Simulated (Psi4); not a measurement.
# A workflow on C2F6O (SMILES FC(F)(F)OC(F)(F)F), part 2 of 2

Psi4 1.11.

**4. C2F5O: a geometry optimisation at UPBE0-D4/def2-SVP (density fitting) (run 18)**

Input file run.py:

```python
import psi4

psi4.set_memory('1600 MB')
psi4.set_num_threads(1)
psi4.core.set_output_file('c2f5o.out', False)

m = psi4.geometry("""
0 2
F      2.076690    -0.384510    -0.999750
C      0.777760    -0.429490    -0.791080
F      0.367380    -1.682330    -0.915040
O      0.570650     0.041580     0.479900
C     -0.682950     0.436400     0.870810
F     -0.666110     0.487120     2.186080
F     -0.980110     1.637760     0.399820
F     -1.623170    -0.409820     0.475530
symmetry c1
""")

options = {'basis': 'def2-SVP', 'reference': 'uks', 'geom_maxiter': 50}
psi4.set_options(options)

e_tot = psi4.optimize('PBE0-D4', molecule=m)
print('E =', round(e_tot, 9))
print(m.to_string(dtype='xyz', units='Angstrom'))
for k, v in sorted(psi4.core.scalar_variables().items()):
    print(f'{k:45s} {v:18.10f}')
```

Run with:

```bash
$ python run.py
```

c2f5o.out:

```text
gradient() will perform analytic gradient computation.

   => Loading Basis Set <=

    Name: DEF2-SVP
    Role: ORBITAL
    Keyword: BASIS

   => PBE0-D4(BJ,EEQ)ATM: Empirical Dispersion <=

        a1 =       0.400856
        a2 =       5.029288
       alp =      16.000000
        s6 =       1.000000
        s8 =       1.200655
        s9 =       1.000000
        ga =       3.000000
        gc =       2.000000
        wf =       6.000000

         ---------------------------------------------------------
                                   SCF
                              UKS Reference
                        1 Threads,   1525 MiB Core
         ---------------------------------------------------------

  ==> Geometry <==

    Molecular point group: c1
    Full point group: C1

    Geometry (in Angstrom), charge = 0, multiplicity = 2:

       Center              X                  Y                   Z               Mass
    ------------   -----------------  -----------------  -----------------  -----------------
         F            2.116801617126    -0.340540782420    -1.225083285458    18.998403162730
         C            0.817871617126    -0.385520782420    -1.016413285458    12.000000000000
         F            0.407491617126    -1.638360782420    -1.140373285458    18.998403162730
[... 4 lines of this table left out ...]
         F           -1.583058382874    -0.365850782420     0.250196714542    18.998403162730

  Running in c1 symmetry.

  Rotational constants: A =      0.12864  B =      0.04686  C =      0.04222 [cm^-1]
  Rotational constants: A =   3856.64665  B =   1404.71852  C =   1265.75546 [MHz]
  Nuclear repulsion =  435.490358385802324

  Charge       = 0
  Multiplicity = 2
  Electrons    = 65
  Nalpha       = 33
  Nbeta        = 32

  ==> Algorithm <==

  SCF Algorithm Type is DF.
  DIIS enabled.
  MOM disabled.
  Fractional occupation disabled.
  Guess Type is SAD.
  Energy threshold   = 1.00e-08
  Density threshold  = 1.00e-08
  Integral threshold = 1.00e-12

  ==> Primary Basis <==

  Basis Set: DEF2-SVP
    Blend: DEF2-SVP
    Number of shells: 48
    Number of basis functions: 112
    Number of Cartesian functions: 120
    Spherical Harmonics?: true
    Max angular momentum: 2

  ==> DFT Potential <==

   => LibXC <=

    Version 7.1.2

   => Composite Functional: PBE0-D4BJEEQATM <=

    PBE0-d4bjeeqatm Hyb-GGA Exchange-Correlation Functional

    Deriv               =              1
    GGA                 =           TRUE
    Meta                =          FALSE

    Exchange Hybrid     =           TRUE
    MP2 Hybrid          =          FALSE

   => Exchange Functionals <=

    0.7500   Perdew, Burke & Ernzerhof

   => Exact (HF) Exchange <=

    0.2500               HF

   => Correlation Functionals <=

    1.0000   Perdew, Burke & Ernzerhof

   => LibXC Density Thresholds  <==

    XC_HYB_GGA_XC_PBEH:  1.00E-15

   => Molecular Quadrature <=

    Radial Scheme          =       TREUTLER
    Pruning Scheme         =           NONE
    Nuclear Scheme         =       TREUTLER

    Blocking Scheme        =         OCTREE
    BS radius alpha        =              1
    Pruning alpha          =              1
    Radial Points          =             75
    Spherical Points       =            302
    Total Points           =         171496
    Total Blocks           =           1343
    Max Points             =            256
    Max Functions          =            108
    Weights Tolerance      =       1.00E-15

   => Loading Basis Set <=

    Name: (DEF2-SVP AUX)
    Role: JKFIT
    Keyword: DF_BASIS_SCF

  ==> Integral Setup <==

  DFHelper Memory: AOs need 0.057 GiB; user supplied 0.715 GiB.
  SCF_SUBTYPE=INCORE selected. In-core MEM_DF algorithm will be used.
  Using in-core AOs.

  ==> MemDFJK: Density-Fitted J/K Matrices <==

    J tasked:                   Yes
    K tasked:                   Yes
    wK tasked:                   No
    Memory [MiB]:               732
    Algorithm:                 Core
    Schwarz Cutoff:           1E-12
    Mask sparsity (%):       9.1040
    Fitting Condition:        1E-10

   => Auxiliary Basis Set <=

  Basis Set: (DEF2-SVP AUX)
    Blend: DEF2-UNIVERSAL-JKFIT
    Number of shells: 200
    Number of basis functions: 612
    Number of Cartesian functions: 736
    Spherical Harmonics?: true
    Max angular momentum: 4

  Cached 100.0% of DFT collocation blocks in 0.402 [GiB].

  Minimum eigenvalue in the overlap matrix is 9.6475946323E-03.
  Reciprocal condition number of the overlap matrix is 2.2208213204E-03.
    Using symmetric orthogonalization.

  ==> Pre-Iterations <==

  SCF Guess: Superposition of Atomic Densities via on-the-fly atomic UHF (no occupation information).

   -------------------------
    Irrep   Nso     Nmo
   -------------------------
     A        112     112
   -------------------------
    Total     112     112
   -------------------------

  ==> Iterations <==

                           Total Energy        Delta E     RMS |[F,P]|

[... 6 lines left out ...]
   @DF-UKS iter   6:  -649.47424115697754   -2.17360e-05   1.46996e-05 DIIS
[... 7 lines left out ...]
   @DF-UKS iter  14:  -649.47424288541265    5.68434e-13   4.31733e-09 DIIS
[... 58 lines left out ...]
  @DF-UKS Final Energy:  -649.47424288541265
[... 33 lines left out ...]
 Dipole X            :         -0.6692226            0.5923065           -0.0769161
[... 213 lines left out ...]
    Weights Tolerance      =       1.00E-15
[... 64 lines left out ...]
   @DF-UKS iter   6:  -649.47480200399514   -7.28412e-07   4.56686e-06 DIIS
[... 7 lines left out ...]
  Energy and wave function converged.
[... 25 lines left out ...]
    Nuclear Repulsion Energy =            435.3346723587808356
[... 30 lines left out ...]
 Dipole Y            :         -0.0586242            0.0546966           -0.0039276
[... 201 lines left out ...]
                           Total Energy        Delta E     RMS |[F,P]|
[... 8 lines left out ...]
   @DF-UKS iter   7:  -649.47677928324163   -1.09183e-08   4.52410e-07 DIIS
[... 15 lines left out ...]
   @S^2 Observed:                7.517288858E-01
[... 17 lines left out ...]
    DFT Exchange-Correlation Energy =     -53.9223270665064760
[... 119 lines left out ...]
	                                 ==> Convergence Check <==
[... 119 lines left out ...]
   @DF-UKS iter   2:  -649.47702441470892   -8.00120e-05   8.98999e-05 DIIS
[... 7 lines left out ...]
   @DF-UKS iter  10:  -649.47705901639597   -1.06866e-11   8.85493e-09 DIIS
[... 22 lines left out ...]
  @DF-UKS Final Energy:  -649.47705901639597
[... 33 lines left out ...]
 Dipole X            :         -0.6063768            0.5730672           -0.0333096
[... 171 lines left out ...]
    Weights Tolerance      =       1.00E-15
[... 38 lines left out ...]
   @DF-UKS iter   6:  -649.47716474382116   -9.01923e-09   9.00237e-07 DIIS
[... 15 lines left out ...]
   @S^2 Observed:                7.517177792E-01
[... 17 lines left out ...]
    DFT Exchange-Correlation Energy =     -53.9232402526728052
[... 119 lines left out ...]
	                                 ==> Convergence Check <==
[... 113 lines left out ...]
   @DF-UKS iter   2:  -649.47717577097319   -3.26633e-06   2.86071e-05 DIIS
[... 7 lines left out ...]
  Energy and wave function converged.
[... 25 lines left out ...]
    Nuclear Repulsion Energy =            435.9754918013015867
[... 30 lines left out ...]
 Dipole Y            :          0.1130067           -0.0749717            0.0380350
[... 201 lines left out ...]
                           Total Energy        Delta E     RMS |[F,P]|
[... 8 lines left out ...]
   @DF-UKS iter   7:  -649.47718599827147   -1.12664e-10   4.31780e-08 DIIS
[... 15 lines left out ...]
   @S   Observed:                5.000000000E-01
[... 17 lines left out ...]
    VV10 Nonlocal Energy =                  0.0000000000000000
[... 124 lines left out ...]
	   Step    Total Energy     Delta E     Max Force     RMS Force      Max Disp      RMS Disp
[... 108 lines left out ...]
   @DF-UKS iter   4:  -649.47719158273401   -1.02707e-07   6.04232e-07 DIIS
[... 15 lines left out ...]
   @S^2 Expected:                7.500000000E-01
[... 17 lines left out ...]
    Two-Electron Energy =                 735.9200072564394759
[... 72 lines left out ...]
    Weights Tolerance      =       1.00E-15
[... 160 lines left out ...]
   @DF-UKS iter   1:  -649.47719326906042   -2.45940e-04   1.75320e-05 DIIS
[... 7 lines left out ...]
  Energy and wave function converged.
[... 25 lines left out ...]
    Nuclear Repulsion Energy =            435.8331615070162002
[... 30 lines left out ...]
 Dipole Y            :          0.1330034           -0.0961885            0.0368149
[... 201 lines left out ...]
                           Total Energy        Delta E     RMS |[F,P]|
[... 8 lines left out ...]
   @DF-UKS iter   7:  -649.47719923353282   -1.05729e-10   1.41347e-08 DIIS
[... 16 lines left out ...]
    Final Occupation by Irrep:
[... 16 lines left out ...]
    Total Energy =                       -649.4771992335339519
[... 125 lines left out ...]
	  Convergence Criteria     1.00e-06 *    3.00e-04 *             o    1.20e-03 *             o
[... 96 lines left out ...]
   @DF-UKS iter   5:  -649.47720034580277   -4.28827e-10   1.30537e-07 DIIS
[... 15 lines left out ...]
   @S   Observed:                5.000000000E-01
[... 37 lines left out ...]
    Final Occupation by Irrep:
              A
    DOCC [    32 ]
    SOCC [     1 ]
    NA   [    33 ]
    NB   [    32 ]

  @DF-UKS Final Energy:  -649.47720034589815

   => Energetics <=

    Nuclear Repulsion Energy =            435.7531040426482036
    One-Electron Energy =               -1767.0812684875331797
    Two-Electron Energy =                 735.7780901463213468
    DFT Exchange-Correlation Energy =     -53.9225230689987001
    Empirical Dispersion Energy =          -0.0046029783357596
    VV10 Nonlocal Energy =                  0.0000000000000000
    Total Energy =                       -649.4772003458981544

  UHF NO Occupations:
  HONO-2 :   31  A 1.9998864
  HONO-1 :   32  A 1.9995010
  HONO-0 :   33  A 1.0000000
  LUNO+0 :   34  A 0.0004990
  LUNO+1 :   35  A 0.0001136
  LUNO+2 :   36  A 0.0000933
  LUNO+3 :   37  A 0.0000625

Computation Completed

Properties will be evaluated at   0.000000,   0.000000,   0.000000 [a0]

Properties computed using the SCF density matrix

 Multipole Moments:

 ------------------------------------------------------------------------------------
     Multipole            Electronic (a.u.)      Nuclear  (a.u.)        Total (a.u.)
 ------------------------------------------------------------------------------------

 L = 1.  Multiply by 2.5417464519 to convert [e a0] to [Debye]
 Dipole X            :         -0.5652817            0.5290503           -0.0362314
 Dipole Y            :          0.1426889           -0.1065804            0.0361086
 Dipole Z            :         -0.1965890            0.1382182           -0.0583708
 Magnitude           :                                                    0.0776124

 ------------------------------------------------------------------------------------

	total time  =          5 seconds =       0.08 minutes

         ------------------------------------------------------------
                                   SCF GRAD
         ------------------------------------------------------------

  ==> Geometry <==

    Molecular point group: c1
    Full point group: C1

    Geometry (in Angstrom), charge = 0, multiplicity = 2:

       Center              X                  Y                   Z               Mass
    ------------   -----------------  -----------------  -----------------  -----------------
         F            1.988392793620    -0.116276656764    -1.298055938968    18.998403162730
         C            0.779146520742    -0.453870860365    -0.933539305615    12.000000000000
         F            0.539105371869    -1.717304501597    -1.198936041848    18.998403162730
[... 4 lines of this table left out ...]
         F           -1.659909210799    -0.297503572465     0.291431317951    18.998403162730

  Nuclear repulsion =  435.753104042648204

   => Molecular Quadrature <=

    Radial Scheme          =       TREUTLER
    Pruning Scheme         =           NONE
    Nuclear Scheme         =       TREUTLER

    Blocking Scheme        =         OCTREE
    BS radius alpha        =              1
    Pruning alpha          =              1
    Radial Points          =             75
    Spherical Points       =            302
    Total Points           =         171469
    Total Blocks           =           1342
    Max Points             =            256
    Max Functions          =            108
    Weights Tolerance      =       1.00E-15

  -Total Gradient:
     Atom            X                  Y                   Z
    ------   -----------------  -----------------  -----------------
       1        0.000021414303     0.000068672783     0.000023998923
       2        0.000012234051    -0.000015756681     0.000029809073
       3        0.000101434576    -0.000000093036     0.000077246347
[... 4 lines of this table left out ...]
       8        0.000001315329    -0.000110069856     0.000031866358

	total time  =          2 seconds =       0.03 minutes

    			-----------------------------------------

    			 OPTKING 3.0: for geometry optimizations

    			        with contributions from

    			-----------------------------------------

	                            ===> Fragment 1 <==

	 Z (Atomic Numbers)          Masses                          Geom
	       9.000000            18.998403          3.75751781 -0.21973104 -2.45297022
	       6.000000            12.000000          1.47237354 -0.85769162 -1.76413361
	       9.000000            18.998403          1.01876151 -3.24523518 -2.26566076
[... 4 lines of this table left out ...]
	       9.000000            18.998403         -3.13677380 -0.56220027  0.55072538

	 - Coordinate -           - BOHR/RAD -       - ANG/DEG -
	 R(1,2)           =         2.470501           1.307333
	 R(2,3)           =         2.481463           1.313134
	 R(2,4)           =         2.566187           1.357968
[... 18 lines of this table left out ...]
	 D(3,2,4,5)       =        -1.718088         -98.439215

	        --- Internal Coordinate Step in ANG or DEG, aJ/ANG or AJ/DEG ---
	-------------------------------------------------------------------------------
	           Coordinate      Previous         Force          Change          New
	           ----------      --------        ------          ------        ------
	               R(1,2)       1.30733       -0.00011       -0.00001       1.30732
	               R(2,3)       1.31313        0.00012        0.00002       1.31315
	               R(2,4)       1.35797       -0.00010       -0.00001       1.35796
[... 18 lines of this table left out ...]
	           D(3,2,4,5)     -98.43921       -0.00000        0.00615     -98.43306
	-------------------------------------------------------------------------------

	                                 ==> Convergence Check <==

	Measures of convergence in internal coordinates in au.

	Criteria marked as inactive (o), active & met (*), and active & unmet ( ).

	----------------------------------------------------------------------------------------------
	   Step    Total Energy     Delta E     Max Force     RMS Force      Max Disp      RMS Disp
	----------------------------------------------------------------------------------------------
	  Convergence Criteria     1.00e-06 *    3.00e-04 *             o    1.20e-03 *             o
	----------------------------------------------------------------------------------------------
	    11    -649.47720035   -1.11e-06      2.74e-05 *    9.04e-06 o    3.08e-04 *    1.17e-04 o  ~
	----------------------------------------------------------------------------------------------

Next Geometry in Ang
	Fragment 1 (Ang)

	    F   1.9885463357  -0.1163580163  -1.2978731801
	    C   0.7792091295  -0.4537985153  -0.9335584400
	    F   0.5390002310  -1.7171784874  -1.1991366003
[... 4 lines of this table left out ...]
	    F  -1.6599453461  -0.2975750103   0.2916197456

    Final optimized geometry and variables:
    Molecular point group: c1
    Full point group: C1

    Geometry (in Angstrom), charge = 0, multiplicity = 2:

    F            1.988392793620    -0.116276656764    -1.298055938968
    C            0.779146520742    -0.453870860365    -0.933539305615
    F            0.539105371869    -1.717304501597    -1.198936041848
[... 4 lines of this table left out ...]
    F           -1.659909210799    -0.297503572465     0.291431317951

[set-up sections that repeat, and orbital energies of the middle runs, are left out above]
```

Run time: 97 s. Hardware: 1 thread of AMD EPYC 9R45 (Zen 5), shared host; peak memory 0.81 GiB.

The path in brief:

| step | energy from the first frame kept (eV) | largest force (eV/Å) |
| --- | --- | --- |
| 0 | 0.0000 | 1.6839 |
| 1 | -0.0152 | 1.1711 |
| 2 | -0.0690 | 0.2339 |
| 3 | -0.0766 | 0.1511 |
| 4 | -0.0795 | 0.0367 |
| 5 | -0.0799 | 0.0175 |
| 6 | -0.0801 | 0.0154 |
| 7 | -0.0802 | 0.0076 |
| 8 | -0.0804 | 0.0065 |
| 9 | -0.0804 | 0.0076 |
| 10 | -0.0805 | 0.0066 |

After the run. Bond lengths: F1–C2 1.307 Å, C2–F3 1.313 Å, C2–O4 1.358 Å, O4–C5 1.367 Å, C5–F6 1.312 Å, C5–F7 1.324 Å, C5–F8 1.325 Å. Angles: F1–C2–F3 111.2°, F1–C2–O4 110.9°, F3–C2–O4 113.0°, C2–O4–C5 117.3°, O4–C5–F6 107.1°, O4–C5–F7 111.2°, O4–C5–F8 111.5°, F6–C5–F7 109.5°, F6–C5–F8 109.5°, F7–C5–F8 108.1°.

**5. Overview of the runs**

| run | level | iteration cap | task | partner | energy (Eh) | dipole moment (D) | HOMO energy (eV) | LUMO energy (eV) | wall time |
| --- | --- | --- | --- | --- | --- | --- | --- | --- | --- |
| 1 | PBE0-D4/def2-SVP (density fitting) | – | energy | base | -749.232970 | 0.08 | -11.30 | 3.88 | 7.5 s |
| 2 | PBE0-D4/def2-SVP (density fitting) | – | energy | C2–F3 1.13 Å | -749.184804 | 0.97 | -11.01 | 4.14 | 7.5 s |
| 3 | PBE0-D4/def2-SVP (density fitting) | – | energy | C2–F3 1.52 Å | -749.210985 | 0.76 | -11.51 | 0.91 | 7.5 s |
| 4 | PBE0-D4/def2-SVP (density fitting) | – | energy | C2–F3 1.72 Å | -749.170792 | 1.52 | -11.16 | -1.65 | 7.8 s |
| 5 | UPBE0-D4/def2-SVP (density fitting) | – | energy | C2–F3 1.72 Å | -749.170792 | 1.52 | -11.16 | -1.65 | 16 s |
| 6 | PBE0-D4/def2-SVP (density fitting) | – | energy | C2–F3 1.99 Å | -749.116355 | 2.41 | -10.20 | -3.67 | 8.1 s |
| 7 | UPBE0-D4/def2-SVP (density fitting) | – | energy | C2–F3 1.99 Å | -749.116355 | 2.41 | -10.20 | -3.67 | 25 s |
| 8 | PBE0-D4/def2-SVP (density fitting) | – | energy | C2–F3 2.39 Å | -749.051173 | 3.47 | -9.31 | -5.22 | 8.4 s |
| 9 | UPBE0-D4/def2-SVP (density fitting) | – | energy | C2–F3 2.39 Å | -749.060916 | 2.19 | -9.39 | -4.86 | 26 s |
| 10 | PBE0-D4/def2-SVP (density fitting) | – | energy | C2–F3 2.92 Å | -748.994655 | 4.43 | -8.76 | -6.17 | 9.3 s |
| 11 | UPBE0-D4/def2-SVP (density fitting) | – | energy | C2–F3 2.92 Å | not converged | – | – | – | 20 s |
| 12 | UPBE0-D4/def2-SVP (density fitting) | 150 | energy | C2–F3 2.92 Å | -749.034495 | 1.12 | -8.71 | – | 56 s |
| 13 | UPBE0-D4/def2-SVP (density fitting) | – | energy | C2–F3 3.98 Å | not converged | – | – | – | 15 s |
| 14 | UPBE0-D4/def2-SVP (density fitting) | 150 | energy | C2–F3 3.98 Å | not converged | – | – | – | 21 s |
| 15 | UPBE0-D4/def2-SVP (density fitting) | 100 | energy | C2–F3 3.98 Å | not converged | – | – | – | 86 s |
| 16 | UPBE0-D4/def2-SVP (density fitting) | – | energy | fragment | -99.549057 | 0.00 | -11.91 | -6.02 | 2.8 s |
| 17 | UPBE0-D4/def2-SVP (density fitting) | – | energy | fragment | -649.474243 | 0.44 | -8.14 | -2.76 | 9.3 s |
| 18 | UPBE0-D4/def2-SVP (density fitting) | – | optimise | fragment | -649.477200 | 0.20 | -7.72 | -2.30 | 97 s |

**6. What came out**

The summary covers parts 1 to 2.

| quantity | value |
| --- | --- |
| C2F5O, run 18: total energy at the end | -649.47720 Eh |
| C2F5O, run 18: dipole moment | 0.20 D |
| C2F5O, run 18: HOMO energy (highest over α and β) | -7.72 eV |
| C2F5O, run 18: LUMO energy (lowest over α and β) | -2.30 eV |
| C2F5O, run 18: dispersion energy | -12.09 kJ/mol |
| C2F5O, run 18: ⟨S²⟩ | 0.752 |
| interaction energy of the rigid parts F and C2F5O (parts in their own basis; closest atoms 1.33 Å apart) | -5.705 eV |
| energy change with the C2–F3 bond stretched from 1.325 to 2.916 Å | 6.485 eV |
| energy change with the C2–F3 bond shortened from 1.325 to 1.127 Å | 1.311 eV |
| energy change with the C2–F3 bond stretched from 1.325 to 2.385 Å | 4.947 eV |
| energy change with the C2–F3 bond stretched from 1.325 to 1.524 Å | 0.598 eV |
| energy change with the C2–F3 bond stretched from 1.325 to 1.723 Å | 1.692 eV |
| energy change with the C2–F3 bond stretched from 1.325 to 1.988 Å | 3.173 eV |

What this shows: The interaction energy of the rigid parts F and C2F5O (parts in their own basis; closest atoms 1.33 Å apart) is −5.71 eV (−132 kcal/mol): the parts attract. Without counterpoise this holds the superposition error of the basis. With the C2–F3 bond stretched from 1.325 to 2.916 Å the energy rises by 6.48 eV (150 kcal/mol). The first shape isn't relaxed at this level, so the change isn't measured from a minimum. A restricted reference can't describe the breaking bond well at this length. With the C2–F3 bond shortened from 1.325 to 1.127 Å the energy rises by 1.31 eV (126 kJ/mol). With the C2–F3 bond stretched from 1.325 to 2.385 Å the energy rises by 4.95 eV (477 kJ/mol). With the C2–F3 bond stretched from 1.325 to 1.524 Å the energy rises by 0.60 eV (13.8 kcal/mol). With the C2–F3 bond stretched from 1.325 to 1.723 Å the energy rises by 1.69 eV (39 kcal/mol). In runs 8, 10 a closed-shell determinant meets a far-stretched bond, which it describes badly. Spin contamination of the reference: run 12 ⟨S²⟩ = 0.84, run 9 ⟨S²⟩ = 0.50. Where it is this large, the reference is a mixture of spin states, and values that rest on it are in doubt. All runs together took 7.2 min, the longest 97 s. 4 of the 18 runs did not end normally.
